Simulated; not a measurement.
# AgS3: one candidate structure, part 2 of 4

Aim: relax AgS3 from this start, TiAl3 (D0_22) type (I4/mmm, No. 139), and see where it ends.

DFT PBE, scalar-relativistic, plane waves, PAW.

**3. Coarse relaxation**

Contents of input.yaml:

```yaml
crystal:
  lattice:
    - [-2.1024043973, 2.1024043973, 4.6962799524]
    - [2.1024043973, -2.1024043973, 4.6962799524]
    - [2.1024043973, 2.1024043973, -4.6962799524]
  atoms:
    - { symbol: Ag, position: [0.0, 0.0, 0.0] }
    - { symbol: S, position: [0.5, 0.5, 0.0] }
    - { symbol: S, position: [0.25, 0.75, 0.5] }
    - { symbol: S, position: [0.75, 0.25, 0.5] }
basis:
  ecutwfc: 420
kpoints:
  mp_grid: { grid: [6, 6, 6] }
hamiltonian:
  xc: pbe
scf:
  occupations: { method: gaussian, width: 0.1 }
  lower_state_search: "off"
output:
  forces: true
  stress: true
  eigenvalues: true
relax:
  adjacent_minimum: "off"
  f_tol: 0.04
  max_steps: 70
  cell: { stress_tol: 0.4 }
```

Launch:

```sh
$ dft run input.yaml --threads 1 --pin off --max-ram 2560MiB --backend cpu --events-out ev --progress --plain --runs-dir out
```

Standard output:

```text
Warning: RAYON_NUM_THREADS=1 ignored (pool sized by the plan → 1); use --threads N
Engine: dft, aarch64-unknown-linux-gnu
Pseudopotentials: kind: paw
Pseudopotential: Ag, paw, valence charge 19, recommended cutoff 420 eV (normal), Ag.paw
Pseudopotential: S, paw, valence charge 6, recommended cutoff 420 eV (normal), S.paw
Functional definition: PBE
  parameter kappa = 0.804
  parameter beta = 0.06672455060314922
  exchange = pbe_x(kappa = kappa, mu = beta*pi^2/3)
  correlation = pbe_c(beta = beta)
Crystal: 4 atoms, lattice volume = 83.032 Å³
Basis set: ecut = 420 eV, 1627 PW (Γ), exchange–correlation on 80×80×80 points (8 copies of the dense FFT grid, shifted against one another)
Bands: 23, of which v1, the nominal top of the filled ones, is band 19 counted from 1 (18 counted from 0)
Symmetry: 16 space group operations
Space group: I4/mmm (ITA 139), of the structure as read, at distance tolerance 4.4e-5 Å
k-points: 30 of 216
Non-local potential: Ag, projectors of the file, l = 0: 3, l = 1: 2, l = 2: 2, l = 3: 1
Non-local potential: S, projectors of the file, l = 0: 2, l = 1: 2, l = 2: 2
PAW form: soft (Blöchl's): semilocal exchange-correlation on the pseudo side does not see the compensation charge
PAW one-centre angular grid: Ag, 590 points (default); XC on 64 Gauss nodes
PAW one-centre angular grid: S, 110 points (default); XC on 64 Gauss nodes
Initial density: superposition of atomic densities (neutral atoms: chi_scale 0, normalization atom), corrected by the library's trained network
Initial wavefunctions: pseudopotential atomic-orbital guess
Functional: x = pbe(κ = 0.804, μ = 0.2195149727645171), c = pbe(β = 0.06672455060314922)
SCF iter   1: F=—  HF=-10292.785579 eV  |F-HF|=—  |Δ(HF+E_count)|=         —  Δρ=4.41e-3  dr2=2.50e-2  ethr=1.77e-3  ⟨swp⟩=5.3  Hψ=2861  notcnv=0
preconditioner: auto → Kerker (q_TF=auto, 2.384 Å⁻¹)  [metal: Δε(μ)=0.011 eV  Ē_g=7.151 eV  σ=0.100 eV  W_gap=0.06  n_scr=14 (ndim 8)  ℏωp=21.9 eV  f_vac=0.000  D(μ)=4.38/eV (n_scr^D=36)]
SCF iter   2: F=—  HF=-10292.783579 eV  |F-HF|=—  |Δ(HF+E_count)|=   2.00e-3  Δρ=2.08e-3  dr2=6.85e-3  ethr=6.76e-5  ⟨swp⟩=1.1  Hψ=950  notcnv=0
SCF iter   3: F=—  HF=-10292.782716 eV  |F-HF|=—  |Δ(HF+E_count)|=   8.63e-4  Δρ=4.55e-4  dr2=5.04e-4  ethr=1.85e-5  ⟨swp⟩=1.0  Hψ=688  notcnv=0
SCF iter   4: F=—  HF=-10292.782692 eV  |F-HF|=—  |Δ(HF+E_count)|=   2.34e-5  Δρ=2.15e-4  dr2=5.07e-5  ethr=1.36e-6  ⟨swp⟩=2.1  Hψ=1075  notcnv=0
SCF iter   5: F=—  HF=-10292.782694 eV  |F-HF|=—  |Δ(HF+E_count)|=   1.44e-6  Δρ=5.83e-5  dr2=2.75e-6  ethr=1.37e-7  ⟨swp⟩=2.7  Hψ=1235  notcnv=0
SCF iter   6: F=—  HF=-10292.782694 eV  |F-HF|=—  |Δ(HF+E_count)|=   7.80e-7  Δρ=1.26e-5  dr2=1.76e-7  ethr=7.42e-9  ⟨swp⟩=2.5  Hψ=1256  notcnv=0
SCF iter   7: F=-10292.782695 eV  HF=-10292.782695 eV  |F-HF|=1.61e-9  |Δ(HF+E_count)|=   4.77e-8  Δρ=2.54e-6  dr2=6.56e-9  ethr=2.70e-10  ⟨swp⟩=4.3  Hψ=2348  notcnv=0
SCF 1 converged in 7 iterations: F = -10292.782695 eV  dr2 = 6.56e-9
relax step   1: F+E_penalty+E_count = -10292.78269452 eV  Δ(F+E_penalty+E_count) = +0.000e0 eV  max|allowed force component| = 1.561e-17 eV/Å  Δτ_max = 0.0000 Å  P = -8.438 GPa  Ω = 83.032 Å³  (7 SCF iters, dr2 threshold 1.00e-7 eV, accepted)
Crystal: 4 atoms, lattice volume = 73.998 Å³
Basis set: ecut = 420 eV, 1435 PW (Γ), exchange–correlation on 80×80×80 points (8 copies of the dense FFT grid, shifted against one another)
Initial density: handed on by an earlier stage of this run
Initial wavefunctions: those handed on with the density
iter 1 solved again at ethr=1.09e-4 eV; its pass at ethr=3.10e-3 eV (dr2=4.05e-2 eV) is discarded
SCF iter   1: F=—  HF=-10293.238973 eV  |F-HF|=—  |Δ(HF+E_count)|=         —  Δρ=4.63e-3  dr2=4.05e-2  ethr=1.09e-4  ⟨swp⟩=1.0  Hψ=3626  notcnv=0
preconditioner: auto → Kerker (q_TF=auto, 2.431 Å⁻¹)  [metal: Δε(μ)=0.028 eV  Ē_g=7.613 eV  σ=0.100 eV  W_gap=0.16  n_scr=14 (ndim 8)  ℏωp=23.2 eV  f_vac=0.000  D(μ)=3.08/eV (n_scr^D=32)]
SCF iter   2: F=—  HF=-10293.234945 eV  |F-HF|=—  |Δ(HF+E_count)|=   4.03e-3  Δρ=2.68e-3  dr2=1.63e-2  ethr=1.09e-4  ⟨swp⟩=1.0  Hψ=690  notcnv=0
SCF iter   3: F=—  HF=-10293.232248 eV  |F-HF|=—  |Δ(HF+E_count)|=   2.70e-3  Δρ=5.03e-4  dr2=4.43e-4  ethr=4.41e-5  ⟨swp⟩=1.1  Hψ=695  notcnv=0
SCF iter   4: F=—  HF=-10293.232197 eV  |F-HF|=—  |Δ(HF+E_count)|=   5.07e-5  Δρ=2.44e-4  dr2=6.79e-5  ethr=1.20e-6  ⟨swp⟩=2.8  Hψ=1216  notcnv=0
SCF iter   5: F=—  HF=-10293.232184 eV  |F-HF|=—  |Δ(HF+E_count)|=   1.31e-5  Δρ=6.80e-5  dr2=3.35e-6  ethr=1.83e-7  ⟨swp⟩=2.8  Hψ=1150  notcnv=0
SCF iter   6: F=-10293.232185 eV  HF=-10293.232184 eV  |F-HF|=2.97e-8  |Δ(HF+E_count)|=   6.76e-7  Δρ=1.23e-5  dr2=1.07e-7  ethr=1.08e-9  ⟨swp⟩=5.2  Hψ=2920  notcnv=0
SCF 2 converged in 6 iterations: F = -10293.232185 eV  dr2 = 1.07e-7
relax step   2: F+E_penalty+E_count = -10293.23218451 eV  Δ(F+E_penalty+E_count) = -4.495e-1 eV  max|allowed force component| = 1.301e-17 eV/Å  Δτ_max = 0.0000 Å  P = -3.760 GPa  Ω = 73.998 Å³  energy of the carried Pulay correction = +1.039e-3 eV  (6 SCF iters, dr2 threshold 4.00e-7 eV, accepted)
Crystal: 4 atoms, lattice volume = 68.442 Å³
Basis set: ecut = 420 eV, 1323 PW (Γ), exchange–correlation on 80×80×80 points (8 copies of the dense FFT grid, shifted against one another)
iter 1 solved again at ethr=1.00e-4 eV; its pass at ethr=3.10e-3 eV (dr2=3.70e-2 eV) is discarded
SCF iter   1: F=—  HF=-10293.499025 eV  |F-HF|=—  |Δ(HF+E_count)|=         —  Δρ=5.51e-3  dr2=3.72e-2  ethr=1.00e-4  ⟨swp⟩=1.0  Hψ=4163  notcnv=0
preconditioner: auto → Kerker (q_TF=auto, 2.462 Å⁻¹)  [metal: Δε(μ)=0.080 eV  Ē_g=8.023 eV  σ=0.100 eV  W_gap=0.43  n_scr=14 (ndim 8)  ℏωp=24.2 eV  f_vac=0.000  D(μ)=3.56/eV (n_scr^D=32)]
SCF iter   2: F=—  HF=-10293.494717 eV  |F-HF|=—  |Δ(HF+E_count)|=   4.31e-3  Δρ=3.06e-3  dr2=1.46e-2  ethr=1.00e-4  ⟨swp⟩=1.0  Hψ=690  notcnv=0
SCF iter   3: F=—  HF=-10293.492144 eV  |F-HF|=—  |Δ(HF+E_count)|=   2.57e-3  Δρ=6.91e-4  dr2=8.94e-4  ethr=3.95e-5  ⟨swp⟩=1.3  Hψ=713  notcnv=0
SCF iter   4: F=—  HF=-10293.491965 eV  |F-HF|=—  |Δ(HF+E_count)|=   1.79e-4  Δρ=2.91e-4  dr2=1.19e-4  ethr=2.42e-6  ⟨swp⟩=2.6  Hψ=1177  notcnv=0
SCF iter   5: F=—  HF=-10293.491933 eV  |F-HF|=—  |Δ(HF+E_count)|=   3.20e-5  Δρ=7.35e-5  dr2=4.02e-6  ethr=3.21e-7  ⟨swp⟩=2.2  Hψ=1120  notcnv=0
SCF iter   6: F=-10293.491933 eV  HF=-10293.491933 eV  |F-HF|=1.19e-8  |Δ(HF+E_count)|=   3.18e-7  Δρ=1.23e-5  dr2=1.15e-7  ethr=1.08e-9  ⟨swp⟩=2.9  Hψ=2824  notcnv=0
SCF 3 converged in 6 iterations: F = -10293.491933 eV  dr2 = 1.15e-7
relax step   3: F+E_penalty+E_count = -10293.49193321 eV  Δ(F+E_penalty+E_count) = -2.597e-1 eV  max|allowed force component| = 1.908e-17 eV/Å  Δτ_max = 0.0000 Å  P = +1.754 GPa  Ω = 68.442 Å³  energy of the carried Pulay correction = +1.757e-3 eV  (6 SCF iters, dr2 threshold 4.00e-7 eV, accepted)
[... from here on, the SCF cycles and remarks between the steps are left out ...]
relax step   4: F+E_penalty+E_count = -10293.72595121 eV  Δ(F+E_penalty+E_count) = -2.340e-1 eV  max|allowed force component| = 1.995e-17 eV/Å  Δτ_max = 0.0000 Å  P = +2.877 GPa  Ω = 67.911 Å³  energy of the carried Pulay correction = +1.852e-3 eV  (6 SCF iters, dr2 threshold 4.00e-7 eV, accepted)
relax step   5: F+E_penalty+E_count = -10293.97057242 eV  Δ(F+E_penalty+E_count) = -2.446e-1 eV  max|allowed force component| = 1.561e-17 eV/Å  Δτ_max = 0.0000 Å  P = +3.120 GPa  Ω = 68.403 Å³  energy of the carried Pulay correction = +1.813e-3 eV  (6 SCF iters, dr2 threshold 4.00e-7 eV, accepted)
relax step   6: F+E_penalty+E_count = -10294.17431065 eV  Δ(F+E_penalty+E_count) = -2.037e-1 eV  max|allowed force component| = 5.204e-18 eV/Å  Δτ_max = 0.0000 Å  P = +3.036 GPa  Ω = 69.584 Å³  energy of the carried Pulay correction = +1.685e-3 eV  (6 SCF iters, dr2 threshold 4.00e-7 eV, accepted)
relax step   7: F+E_penalty+E_count = -10294.33922857 eV  Δ(F+E_penalty+E_count) = -1.649e-1 eV  max|allowed force component| = 7.806e-18 eV/Å  Δτ_max = 0.0000 Å  P = +2.011 GPa  Ω = 71.519 Å³  energy of the carried Pulay correction = +1.464e-3 eV  (6 SCF iters, dr2 threshold 4.00e-7 eV, accepted)
relax step   8: F+E_penalty+E_count = -10294.47405868 eV  Δ(F+E_penalty+E_count) = -1.348e-1 eV  max|allowed force component| = 1.388e-17 eV/Å  Δτ_max = 0.0000 Å  P = +1.914 GPa  Ω = 72.696 Å³  energy of the carried Pulay correction = +1.344e-3 eV  (7 SCF iters, dr2 threshold 4.00e-7 eV, accepted)
relax step   9: F+E_penalty+E_count = -10294.54751231 eV  Δ(F+E_penalty+E_count) = -7.345e-2 eV  max|allowed force component| = 8.674e-19 eV/Å  Δτ_max = 0.0000 Å  P = +0.233 GPa  Ω = 74.786 Å³  energy of the carried Pulay correction = +1.117e-3 eV  (6 SCF iters, dr2 threshold 4.00e-7 eV, accepted)
relax step  10: F+E_penalty+E_count = -10294.55179363 eV  Δ(F+E_penalty+E_count) = -4.281e-3 eV  max|allowed force component| = 3.469e-18 eV/Å  Δτ_max = 0.0000 Å  P = -0.431 GPa  Ω = 75.538 Å³  energy of the carried Pulay correction = +1.041e-3 eV  (6 SCF iters, dr2 threshold 4.00e-7 eV, accepted)
relax step  11: F+E_penalty+E_count = -10294.55342141 eV  Δ(F+E_penalty+E_count) = -1.628e-3 eV  max|allowed force component| = 4.770e-18 eV/Å  Δτ_max = 0.0000 Å  P = +0.065 GPa  Ω = 75.075 Å³  energy of the carried Pulay correction = +1.092e-3 eV  (6 SCF iters, dr2 threshold 4.00e-7 eV, accepted)
relax step  12: F+E_penalty+E_count = -10294.71924414 eV  Δ(F+E_penalty+E_count) = -1.658e-1 eV  max|allowed force component| = 5.638e-18 eV/Å  Δτ_max = 0.0000 Å  P = +2.589 GPa  Ω = 75.075 Å³  stress off target by 7.33e0 GPa  SCF on the basis re-selected at this cell (its energy is not comparable with the rows above)  (7 SCF iters)
relax step  13: F+E_penalty+E_count = -10294.83672528 eV  Δ(F+E_penalty+E_count) = -1.175e-1 eV  max|allowed force component| = 2.602e-18 eV/Å  Δτ_max = 0.0000 Å  P = +2.018 GPa  Ω = 77.242 Å³  energy of the carried Pulay correction = -2.262e-4 eV  (7 SCF iters, dr2 threshold 4.00e-7 eV, accepted)
relax step  14: F+E_penalty+E_count = -10294.92776660 eV  Δ(F+E_penalty+E_count) = -9.104e-2 eV  max|allowed force component| = 2.602e-18 eV/Å  Δτ_max = 0.0000 Å  P = +1.745 GPa  Ω = 79.330 Å³  energy of the carried Pulay correction = -4.318e-4 eV  (6 SCF iters, dr2 threshold 4.00e-7 eV, accepted)
relax step  15: F+E_penalty+E_count = -10294.99252325 eV  Δ(F+E_penalty+E_count) = -6.476e-2 eV  max|allowed force component| = 2.168e-18 eV/Å  Δτ_max = 0.0000 Å  P = +0.557 GPa  Ω = 82.512 Å³  energy of the carried Pulay correction = -7.873e-4 eV  (7 SCF iters, dr2 threshold 4.00e-7 eV, accepted)
relax step  16: F+E_penalty+E_count = -10295.03789341 eV  Δ(F+E_penalty+E_count) = -4.537e-2 eV  max|allowed force component| = 1.409e-18 eV/Å  Δτ_max = 0.0000 Å  P = +0.422 GPa  Ω = 84.822 Å³  energy of the carried Pulay correction = -9.979e-4 eV  (6 SCF iters, dr2 threshold 4.00e-7 eV, accepted)
relax step  17: F+E_penalty+E_count = -10295.06012597 eV  Δ(F+E_penalty+E_count) = -2.223e-2 eV  max|allowed force component| = 1.084e-18 eV/Å  Δτ_max = 0.0000 Å  P = +0.056 GPa  Ω = 87.389 Å³  energy of the carried Pulay correction = -1.232e-3 eV  (6 SCF iters, dr2 threshold 4.00e-7 eV, accepted)
relax step  18: F+E_penalty+E_count = -10295.06252148 eV  Δ(F+E_penalty+E_count) = -2.396e-3 eV  max|allowed force component| = 1.084e-19 eV/Å  Δτ_max = 0.0000 Å  P = +0.039 GPa  Ω = 88.416 Å³  energy of the carried Pulay correction = -1.313e-3 eV  (6 SCF iters, dr2 threshold 4.00e-7 eV, accepted)
relax step  19: F+E_penalty+E_count = -10295.09076487 eV  Δ(F+E_penalty+E_count) = -2.824e-2 eV  max|allowed force component| = 2.168e-19 eV/Å  Δτ_max = 0.0000 Å  P = +0.562 GPa  Ω = 88.416 Å³  stress off target by 1.33e0 GPa  SCF on the basis re-selected at this cell (its energy is not comparable with the rows above)  (7 SCF iters)
relax step  20: F+E_penalty+E_count = -10295.10935990 eV  Δ(F+E_penalty+E_count) = -1.860e-2 eV  max|allowed force component| = 2.168e-19 eV/Å  Δτ_max = 0.0000 Å  P = +0.240 GPa  Ω = 91.334 Å³  energy of the carried Pulay correction = -3.240e-4 eV  (7 SCF iters, dr2 threshold 4.00e-7 eV, accepted)
relax step  21: F+E_penalty+E_count = -10295.12108001 eV  Δ(F+E_penalty+E_count) = -1.172e-2 eV  max|allowed force component| = 1.626e-19 eV/Å  Δτ_max = 0.0000 Å  P = +0.178 GPa  Ω = 93.946 Å³  energy of the carried Pulay correction = -6.709e-4 eV  (7 SCF iters, dr2 threshold 4.00e-7 eV, accepted)
relax step  22: F+E_penalty+E_count = -10295.12808540 eV  Δ(F+E_penalty+E_count) = -7.005e-3 eV  max|allowed force component| = 2.439e-19 eV/Å  Δτ_max = 0.0000 Å  P = +0.088 GPa  Ω = 96.696 Å³  energy of the carried Pulay correction = -1.116e-3 eV  (7 SCF iters, dr2 threshold 4.00e-7 eV, accepted)
relax step  23: F+E_penalty+E_count = -10295.13056492 eV  Δ(F+E_penalty+E_count) = -2.480e-3 eV  max|allowed force component| = 1.355e-19 eV/Å  Δτ_max = 0.0000 Å  P = +0.018 GPa  Ω = 99.356 Å³  energy of the carried Pulay correction = -1.627e-3 eV  (9 SCF iters, accepted)
Basis set: ecut = 420 eV, 1949 PW (Γ), exchange–correlation on 120×120×120 points (8 copies of the dense FFT grid, shifted against one another)
iter 1 solved again at ethr=8.62e-8 eV; its pass at ethr=3.10e-3 eV (dr2=3.19e-5 eV) is discarded
SCF iter   1: F=—  HF=-10295.132190 eV  |F-HF|=—  |Δ(HF+E_count)|=         —  Δρ=2.99e-4  dr2=5.89e-6  ethr=8.62e-8  ⟨swp⟩=3.2  Hψ=5140  notcnv=0
preconditioner: auto → LDOS  [metal: Δε(μ)=0.025 eV  Ē_g=8.744 eV  σ=0.100 eV  W_gap=0.14  n_scr=22 (ndim 8)  ℏωp=20.1 eV  f_vac=0.168  D(μ)=5.81/eV (n_scr^D=60)  β→1.0]
SCF iter   2: F=—  HF=-10295.134212 eV  |F-HF|=—  |Δ(HF+E_count)|=   2.02e-3  Δρ=5.41e-5  dr2=3.66e-6  ethr=1.59e-8  ⟨swp⟩=2.0  Hψ=1248  notcnv=0
SCF iter   3: F=—  HF=-10295.134173 eV  |F-HF|=—  |Δ(HF+E_count)|=   3.98e-5  Δρ=1.09e-5  dr2=2.43e-7  ethr=9.90e-9  ⟨swp⟩=2.2  Hψ=1058  notcnv=0
SCF iter   4: F=—  HF=-10295.134173 eV  |F-HF|=—  |Δ(HF+E_count)|=   3.95e-7  Δρ=7.97e-6  dr2=5.38e-8  ethr=6.56e-10  ⟨swp⟩=2.0  Hψ=1203  notcnv=0
SCF iter   5: F=—  HF=-10295.134173 eV  |F-HF|=—  |Δ(HF+E_count)|=   1.23e-8  Δρ=2.32e-6  dr2=5.86e-9  ethr=1.46e-10  ⟨swp⟩=2.1  Hψ=920  notcnv=0
SCF iter   6: F=-10295.134173 eV  HF=-10295.134173 eV  |F-HF|=5.42e-10  |Δ(HF+E_count)|=   1.06e-9  Δρ=6.08e-7  dr2=6.38e-10  ethr=6.92e-12  ⟨swp⟩=4.0  Hψ=2270  notcnv=0
SCF 24 converged in 6 iterations: F = -10295.134173 eV  dr2 = 6.38e-10
relax step  24: F+E_penalty+E_count = -10295.13417293 eV  Δ(F+E_penalty+E_count) = -3.608e-3 eV  max|allowed force component| = 1.220e-19 eV/Å  Δτ_max = 0.0000 Å  P = +0.064 GPa  Ω = 99.356 Å³  stress off target by 2.09e-1 GPa  SCF on the basis re-selected at this cell (its energy is not comparable with the rows above)  (6 SCF iters)
basis re-selected at this cell: Δ(F+E_penalty+E_count) = -3.608e-3 eV, ΔP = +0.047 GPa vs the last step (what re-selecting the basis moved, of the pressure what is left beyond the Pulay correction that the steps carried, after the strain that the cell walked since its last selection, with what the two solves' SCF thresholds leave and, on support functions, any second-order correction that the steps lacked; it is no measure of the basis error at this ecutwfc). The dense FFT grid was sized anew with the basis: this SCF ran on 60×60×60 points, the steps before it on 54×54×54, so part of this shift can come from that change (see relax.cell in the input reference). This SCF's stress stands 2.09e-1 GPa from its target on what of the cell is left free (relax.cell.stress_tol is 4.00e-1 GPa) and its largest allowed force component is 1.22e-19 eV/Å (relax.f_tol is 4.00e-2 eV/Å): within both
SCF converged after 6 iterations
Free energy (F): -10295.134173 eV
Harris-Foulkes:  -10295.134173 eV  (|F-HF|=5.42e-10)
Internal energy: -10295.105148 eV  (E = F + TS)
E sigma→0 (E₀):  -10295.119660 eV
Entropy (-TS):   -0.029025 eV (-7.256 meV/atom)
Fermi energy:    4.988613 eV
--- Per-component energies (eV) ---
  E_band       = -483.298993
  E_kinetic    = 840.881800
  E_local      = -5028.329922  (includes V_loc(G=0)·N_el)
  E_nonlocal   = 167.377325
  E_hartree    = 2227.457996
  E_xc         = -472.618627
  E_vxc        = -492.425632  (∫ρ·V_xc dr)
  E_paw        = -5702.342203  (= ΣΔE_a)
  E_vpaw       = -425.719811  (= ΣTr[D̂ρ^β])
  E_aug_tail   = 0.000321  (compensation charges beyond the density's cutoff)
  E_ewald      = -2327.531836
  E_smearing   = -0.029025  (= −TS)
  E_closure    = 0.000000  (closes the sum)
  Σ components = -10295.134173   (vs F -10295.134173, Δ=0.00e0)
--- Forces (eV/Å), atoms counted from 1 ---
  atom   1  Ag    -0.00000000     0.00000000     0.00000000
  atom   2  S     -0.00000000     0.00000000     0.00000000
  atom   3  S      0.00000000     0.00000000     0.00000000
  atom   4  S     -0.00000000     0.00000000     0.00000000
  max |Σ_I F_I| component: 1.63e-19 eV/Å
--- Stress (GPa, compression-positive) ---
       -0.008131      -0.000000       0.000000
       -0.000000      -0.008131       0.000000
        0.000000      -0.000000       0.209396
  P = ⅓ Tr σ = 0.0644 GPa (0.644 kbar)
--- Band table (eV; the first three rows and the last of 30) ---
  k-point 0: bands = ["-86.6934", "-50.2877", "-50.2877", "-49.9386", "-11.0062", "-8.1395", "-3.2939", "0.0062", "0.2808", "0.2808", "0.5119", "0.5148", "1.3081", "1.3081", "1.4450", "2.8691", "3.6780", "3.6780", "6.2790", "8.0026", "8.9608", "9.0349", "9.0349"]
  k-point 1: bands = ["-86.6932", "-50.2903", "-50.2901", "-49.9383", "-10.4164", "-7.7212", "-4.9985", "-0.6358", "-0.5653", "-0.0025", "0.7674", "1.2178", "1.2198", "1.3779", "3.0341", "3.5245", "3.7643", "3.7731", "5.0686", "5.4017", "9.4233", "9.7666", "11.0313"]
  k-point 2: bands = ["-86.6928", "-50.2951", "-50.2949", "-49.9376", "-8.7758", "-7.1890", "-6.6991", "-1.9177", "-0.8189", "0.1945", "0.3081", "0.7747", "1.0373", "1.4687", "2.5627", "2.6067", "3.6776", "4.1701", "4.5225", "7.6592", "9.2686", "10.3702", "10.9252"]
  k-point 29: bands = ["-86.6934", "-50.2877", "-50.2877", "-49.9386", "-11.0059", "-8.1408", "-3.2939", "0.0064", "0.2811", "0.2811", "0.5148", "0.5327", "1.3076", "1.3076", "1.5450", "2.6545", "3.6786", "3.6786", "6.2784", "8.4039", "8.9803", "9.0349", "9.0349"]
--- Relaxed structure (21 steps of the walk, 21 accepted, 3 SCFs on fresh bases) ---
  F+E_penalty+E_count = -10295.13417293 eV   max|allowed force component| = 1.220e-19 eV/Å   (the final SCF, on the basis selected at the relaxed cell)
  cell:  # Å, volume = 99.3559 Å³
    - [-1.7178234875846425, 1.7178234875846425, 8.417369525506988]
    - [1.7178234875846425, -1.7178234875846425, 8.417369525506988]
    - [1.7178234875846425, 1.7178234875846425, -8.417369525506988]
  atoms:
    - { symbol: Ag, position: [-6.849468426824691e-36, 8.529335112982132e-35, 8.006584806135745e-35] }
    - { symbol: S, position: [0.5, 0.5, 4.7714238320421476e-35] }
    - { symbol: S, position: [0.25, 0.75, 0.5] }
    - { symbol: S, position: [0.75, 0.25, 0.5] }
```

Run time: 73 s. Hardware: 1 thread of Arm Neoverse V2, shared host; peak memory 0.53 GiB.

Step by step:

```csv
step,E - E(step 1) (eV/cell),largest force component (eV/Å),pressure (GPa),volume (Å³)
1,0.0000,0.0000,-8.44,83.03
2,-0.4495,0.0000,-3.76,74.00
3,-0.7092,0.0000,1.75,68.44
4,-0.9433,0.0000,2.88,67.91
5,-1.1879,0.0000,3.12,68.40
6,-1.3916,0.0000,3.04,69.58
7,-1.5565,0.0000,2.01,71.52
8,-1.6914,0.0000,1.91,72.70
9,-1.7648,0.0000,0.23,74.79
10,-1.7691,0.0000,-0.43,75.54
11,-1.7707,0.0000,0.06,75.07
12,-1.9365,0.0000,2.59,75.07
13,-2.0540,0.0000,2.02,77.24
14,-2.1451,0.0000,1.74,79.33
15,-2.2098,0.0000,0.56,82.51
16,-2.2552,0.0000,0.42,84.82
17,-2.2774,0.0000,0.06,87.39
18,-2.2798,0.0000,0.04,88.42
19,-2.3081,0.0000,0.56,88.42
20,-2.3267,0.0000,0.24,91.33
21,-2.3384,0.0000,0.18,93.95
22,-2.3454,0.0000,0.09,96.70
23,-2.3479,0.0000,0.02,99.36
24,-2.3515,0.0000,0.06,99.36
```

Step 1 is the start. Steps 12, 19, 24 each repeat the geometry before them on a plane-wave basis chosen anew, so the energy can jump there without any move.

Lengths and angles in the start's conventional setting:

|  | before | after | change |
| --- | --- | --- | --- |
| a (Å) | 4.205 | 3.436 | -18.3 % |
| b (Å) | 4.205 | 3.436 | -18.3 % |
| c (Å) | 9.393 | 16.835 | +79.2 % |
| volume (Å³/atom) | 20.76 | 24.84 | +19.7 % |
| shortest distance (Å) | 2.973 | 2.429 | -18.3 % |
| space group (0.01 Å) | I4/mmm | I4/mmm | same |

The end holds layers, chains or molecules that no bond joins, and this functional has no dispersion term, so the space between them comes out too large.

Forces and stress were held to the start's 16 operations: a distortion of lower symmetry was not tested.

[end of part 2 of 4]
